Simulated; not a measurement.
# C2H5BO: the cost of one run

The runs use an electronic-structure code, Gaussian basis; the settings change from run to run.

## (1) The relaxed structure

The structure was relaxed beforehand with PBE0-D4 in a triple-zeta def2 set.

9 atoms, charge 0, spin multiplicity 1.

Atoms are counted from 1 here; the program's logs count them from 0.

Bond lengths: O1–C2 1.396 Å, O1–H5 0.962 Å, C2–B3 1.525 Å, C2–C4 1.539 Å, C2–H6 1.093 Å, B3–C4 1.526 Å, B3–H7 1.184 Å, C4–H8 1.092 Å, C4–H9 1.084 Å. Angles: C2–O1–H5 108.0°, O1–C2–B3 121.4°, O1–C2–C4 122.4°, O1–C2–H6 115.1°, B3–C2–C4 59.7°, B3–C2–H6 116.1°, C4–C2–H6 110.8°, C2–B3–C4 60.6°, C2–B3–H7 149.8°, C4–B3–H7 147.5°, C2–C4–B3 59.7°, C2–C4–H8 118.1°, C2–C4–H9 117.4°, B3–C4–H8 111.3°, B3–C4–H9 128.0°, H8–C4–H9 112.8°.

## (2) wB97/cc-pVTZ-DK

in.yaml

```yaml
crystal:
  periodic: [false, false, false]
  atoms:
    - {symbol: O, position_ang: [-0.372936, 0.864324, -1.430612]}
    - {symbol: C, position_ang: [0.128053, 0.597237, -0.154851]}
    - {symbol: B, position_ang: [1.101823, -0.550067, 0.091449]}
    - {symbol: C, position_ang: [-0.310674, -0.630730, 0.663089]}
    - {symbol: H, position_ang: [-1.275294, 1.183615, -1.335334]}
    - {symbol: H, position_ang: [0.243923, 1.472525, 0.489907]}
    - {symbol: H, position_ang: [2.100811, -1.121494, -0.186122]}
    - {symbol: H, position_ang: [-0.899491, -1.400449, 0.159306]}
    - {symbol: H, position_ang: [-0.627717, -0.461161, 1.685970]}
basis:
  gaussian: {orbitals: cc-pVTZ-DK}
hamiltonian: {xc: {name: wB97}}
output: {forces: true}
```

The run is started by

```bash
$ dft run in.yaml --threads 2 --pin off --events-out ev --progress --plain --max-ram 4352MiB
```

Q: Estimate wall time and peak memory on 2 threads of Arm Neoverse V1, shared host.

About 8.5 s, with a peak of 0.29 GiB.
